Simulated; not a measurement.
**C3H7BS: geometry optimisation**

Aim: relax C3H7BS at this level.

The runs use an electronic-structure code; RKS PBE-D4/def2-SVP.

**1. The system as given**

12 atoms, charge 0, spin multiplicity 1.

Atoms are counted from 1 here; the program's logs count them from 0.

Bond lengths: S1–C2 1.838 Å, S1–H6 1.364 Å, C2–C3 1.556 Å, C2–C5 1.557 Å, C2–H7 1.109 Å, C3–B4 1.583 Å, C3–H8 1.116 Å, C3–H9 1.108 Å, B4–C5 1.582 Å, B4–H10 1.216 Å, C5–H11 1.115 Å, C5–H12 1.108 Å. Angles: C2–S1–H6 96.9°, S1–C2–C3 113.9°, S1–C2–C5 119.8°, S1–C2–H7 108.6°, C3–C2–C5 92.7°, C3–C2–H7 110.1°, C5–C2–H7 110.8°, C2–C3–B4 85.7°, C2–C3–H8 109.7°, C2–C3–H9 119.7°, B4–C3–H8 107.8°, B4–C3–H9 124.5°, H8–C3–H9 107.6°, C3–B4–C5 90.8°, C3–B4–H10 134.2°, C5–B4–H10 134.7°, C2–C5–B4 85.7°, C2–C5–H11 109.5° and more.

Geometry (Å):

```xyz
12
C3H7BS
S    -1.5065    0.0831    1.7264
C     0.0108    0.0544    0.6892
C     0.1844   -1.2529   -0.1373
B     0.7244   -0.3112   -1.2889
C     0.0981    0.9558   -0.5779
H    -1.3641    1.3580    2.1897
H     0.8909    0.2111    1.3452
H    -0.8165   -1.6355   -0.4505
H     0.7480   -2.1038    0.2934
H     1.4323   -0.4822   -2.2632
H    -0.9264    1.1271   -0.9832
H     0.6015    1.9409   -0.5090
```

**2. Relaxation**

The input, input.yaml:

```yaml
crystal:
  periodic: [false, false, false]
  atoms:
    - { symbol: S, position_ang: [-1.506474, 0.083089, 1.726368] }
    - { symbol: C, position_ang: [0.010804, 0.054433, 0.689171] }
    - { symbol: C, position_ang: [0.184423, -1.252855, -0.137268] }
    - { symbol: B, position_ang: [0.724434, -0.311155, -1.288916] }
    - { symbol: C, position_ang: [0.098114, 0.955815, -0.577855] }
    - { symbol: H, position_ang: [-1.364083, 1.357994, 2.189675] }
    - { symbol: H, position_ang: [0.890911, 0.211099, 1.345217] }
    - { symbol: H, position_ang: [-0.81647, -1.635455, -0.450548] }
    - { symbol: H, position_ang: [0.747954, -2.1038, 0.293397] }
    - { symbol: H, position_ang: [1.432295, -0.48219, -2.263178] }
    - { symbol: H, position_ang: [-0.926396, 1.127095, -0.983151] }
    - { symbol: H, position_ang: [0.601489, 1.940931, -0.509011] }
basis:
  gaussian: { orbitals: def2-SVP }
hamiltonian:
  xc: pbe
  dispersion: d4
output:
  forces: true
relax:
  f_tol: 0.003
  max_steps: 120
```

On the command line:

```
$ dft run input.yaml --threads 1 --pin off --max-ram 2560MiB --backend cpu --events-out ev --progress --plain --runs-dir out
```

The program printed:

```text
Warning: RAYON_NUM_THREADS=1 ignored (pool sized by the plan → 1); use --threads N
The last accepted step is kept in <dir> (removed where the run ends without a failure and the disk answers)
Engine: dft, x86_64-unknown-linux-gnu
Functional definition: PBE
  parameter kappa = 0.804
  parameter beta = 0.06672455060314922
  exchange = pbe_x(kappa = kappa, mu = beta*pi^2/3)
  correlation = pbe_c(beta = beta)
1239 factors; their error is unknown
mean field evaluation 1: about -14708.0660 eV, gradient 6.5e1 eV
mean field evaluation 2: about -14682.2126 eV, gradient 1.2e2 eV
mean field evaluation 4: about -14718.9453 eV, gradient 9.2e0 eV
mean field evaluation 8: about -14719.1535 eV, gradient 3.3e-1 eV
mean field evaluation 16: about -14719.0890 eV, gradient 8.3e-4 eV
mean field -14719.08904777 eV, -540.9165455486 hartree, gradient 4.6e-5 eV, S^2 0.000000; 0 other end points of the search recorded, 0 dependent functions left out
the calculation of the forces begins
reference -14719.08908248 eV, -540.9165468243 hartree; 23, 23 occupied and 86, 86 virtual orbitals, 1239 factors
relax step   1: F+E_penalty+E_count = -14719.35417899 eV  Δ(F+E_penalty+E_count) = +0.000e0 eV  max|allowed force component| = 1.383e-2 eV/Å  Δτ_max = 0.0000 Å  (28 SCF iters, accepted)
these checks for a lower state are left out or cut short: starts, cluster_reference, orbital_swaps, neighbouring_geometries, increment
1239 factors; their error is unknown
mean field -14719.08906420 eV, -540.9165461523 hartree, gradient 2.2e-5 eV, S^2 0.000000; 0 other end points of the search recorded, 0 dependent functions left out
the calculation of the forces begins
reference -14719.08909891 eV, -540.9165474280 hartree; 23, 23 occupied and 86, 86 virtual orbitals, 1239 factors
relax step   2: F+E_penalty+E_count = -14719.35419644 eV  Δ(F+E_penalty+E_count) = -1.745e-5 eV  max|allowed force component| = 4.052e-3 eV/Å  Δτ_max = 0.0018 Å  (22 SCF iters, accepted)
these checks for a lower state are left out or cut short: starts, cluster_reference, orbital_swaps, neighbouring_geometries, increment
1239 factors; their error is unknown
mean field -14719.08907333 eV, -540.9165464880 hartree, gradient 1.9e-5 eV, S^2 0.000000; 0 other end points of the search recorded, 0 dependent functions left out
the calculation of the forces begins
reference -14719.08910804 eV, -540.9165477637 hartree; 23, 23 occupied and 86, 86 virtual orbitals, 1239 factors
relax step   3: F+E_penalty+E_count = -14719.35420206 eV  Δ(F+E_penalty+E_count) = -5.620e-6 eV  max|allowed force component| = 2.508e-3 eV/Å  Δτ_max = 0.0019 Å  (21 SCF iters, accepted)
these checks for a lower state are left out or cut short: starts, cluster_reference, orbital_swaps, neighbouring_geometries, increment
1239 factors; their error is unknown
mean field evaluation 32: about -14719.1511 eV, gradient 3.2e-1 eV
mean field -14719.08908337 eV, -540.9165468571 hartree, gradient 2.2e-5 eV, S^2 0.000000; 0 other end points of the search recorded, 0 dependent functions left out
the calculation of the forces begins
reference -14719.08911809 eV, -540.9165481328 hartree; 23, 23 occupied and 86, 86 virtual orbitals, 1239 factors
relax step   4: F+E_penalty+E_count = -14719.35420896 eV  Δ(F+E_penalty+E_count) = -6.901e-6 eV  max|allowed force component| = 4.508e-3 eV/Å  Δτ_max = 0.0052 Å  (22 SCF iters, accepted)
these checks for a lower state are left out or cut short: starts, cluster_reference, orbital_swaps, neighbouring_geometries, increment
1239 factors; their error is unknown
mean field -14719.08908762 eV, -540.9165470130 hartree, gradient 2.6e-5 eV, S^2 0.000000; 0 other end points of the search recorded, 0 dependent functions left out
the calculation of the forces begins
reference -14719.08912233 eV, -540.9165482887 hartree; 23, 23 occupied and 86, 86 virtual orbitals, 1239 factors
relax step   5: F+E_penalty+E_count = -14719.35421120 eV  Δ(F+E_penalty+E_count) = -2.238e-6 eV  max|allowed force component| = 2.387e-3 eV/Å  Δτ_max = 0.0026 Å  (22 SCF iters, accepted)
1239 factors; their error is unknown
mean field evaluation 64: about -14719.0891 eV, gradient 4.7e-5 eV
mean field -14719.08908762 eV, -540.9165470130 hartree, gradient 2.6e-5 eV, S^2 0.000000; 1 other end points of the search recorded, 0 dependent functions left out
the calculation of the forces begins
reference -14719.08912233 eV, -540.9165482887 hartree; 23, 23 occupied and 86, 86 virtual orbitals, 1239 factors
Total energy: -14719.35424592 eV, -540.9262914008 hartree
Atom 0 at    -1.504473     0.083684     1.728739 Å, force    -0.000208     0.000944     0.000335 eV/Å
Atom 1 at     0.010381     0.054355     0.687995 Å, force     0.002084     0.001091     0.000266 eV/Å
Atom 2 at     0.182087    -1.252873    -0.139005 Å, force    -0.001578    -0.000921     0.000581 eV/Å
Atom 3 at     0.726041    -0.310878    -1.288304 Å, force     0.002387     0.001198     0.002383 eV/Å
Atom 4 at     0.096061     0.955579    -0.579331 Å, force    -0.000636    -0.000683    -0.001807 eV/Å
Atom 5 at    -1.358966     1.357497     2.194503 Å, force    -0.000064    -0.001003    -0.000449 eV/Å
Atom 6 at     0.891989     0.211453     1.342286 Å, force    -0.001228    -0.000216    -0.000573 eV/Å
Atom 7 at    -0.819331    -1.633359    -0.452937 Å, force    -0.000137     0.000048     0.000189 eV/Å
Atom 8 at     0.743659    -2.104131     0.293411 Å, force     0.000310    -0.000187    -0.000784 eV/Å
Atom 9 at     1.441780    -0.481106    -2.256815 Å, force    -0.000626     0.000018    -0.000913 eV/Å
Atom 10 at    -0.928950     1.122588    -0.985190 Å, force     0.000168     0.000361     0.000804 eV/Å
Atom 11 at     0.596721     1.942193    -0.511452 Å, force    -0.000472    -0.000651    -0.000034 eV/Å
Dipole moment:     0.162892     0.150934    -0.057038 e Å
```

Run time: 22 s. Hardware: 1 thread of AMD EPYC 7R43 (Zen 3), shared host; peak memory 0.16 GiB.

Energy and force along the way:

```csv
step,energy from step 1 (eV),largest force component (eV/Å)
1,0.0000,0.0138
2,0.0000,0.0041
3,0.0000,0.0025
4,0.0000,0.0045
5,0.0000,0.0024
```

Bond lengths before and after, largest changes first:

| bond | before (Å) | after (Å) | change (Å) |
| --- | --- | --- | --- |
| C2–H7 | 1.109 | 1.109 | +0.000 |
| C3–B4 | 1.583 | 1.582 | -0.000 |
| S1–H6 | 1.364 | 1.364 | +0.000 |
| B4–C5 | 1.582 | 1.582 | +0.000 |
| B4–H10 | 1.216 | 1.216 | -0.000 |
| C3–H9 | 1.108 | 1.108 | -0.000 |
| C3–H8 | 1.116 | 1.116 | -0.000 |
| C2–C5 | 1.557 | 1.557 | +0.000 |

**3. Outcome**

| quantity | value |
| --- | --- |
| energy gained | 0.0000 eV |
| root mean square move | 0.005 Å |
| dipole moment | 1.10 D |

In words: Bond lengths: S1–C2 1.838 Å, S1–H6 1.364 Å, C2–C3 1.556 Å, C2–C5 1.557 Å, C2–H7 1.109 Å, C3–B4 1.582 Å, C3–H8 1.116 Å, C3–H9 1.108 Å, B4–C5 1.582 Å, B4–H10 1.216 Å, C5–H11 1.115 Å, C5–H12 1.108 Å. Angles: C2–S1–H6 96.9°, S1–C2–C3 113.9°, S1–C2–C5 119.8°, S1–C2–H7 108.6°, C3–C2–C5 92.7°, C3–C2–H7 110.2°, C5–C2–H7 110.8°, C2–C3–B4 85.6°, C2–C3–H8 109.7°, C2–C3–H9 119.6°, B4–C3–H8 107.9°, B4–C3–H9 124.5°, H8–C3–H9 107.6°, C3–B4–C5 90.8°, C3–B4–H10 134.2°, C5–B4–H10 134.7°, C2–C5–B4 85.6°, C2–C5–H11 109.4° and more. No frequencies were computed here.
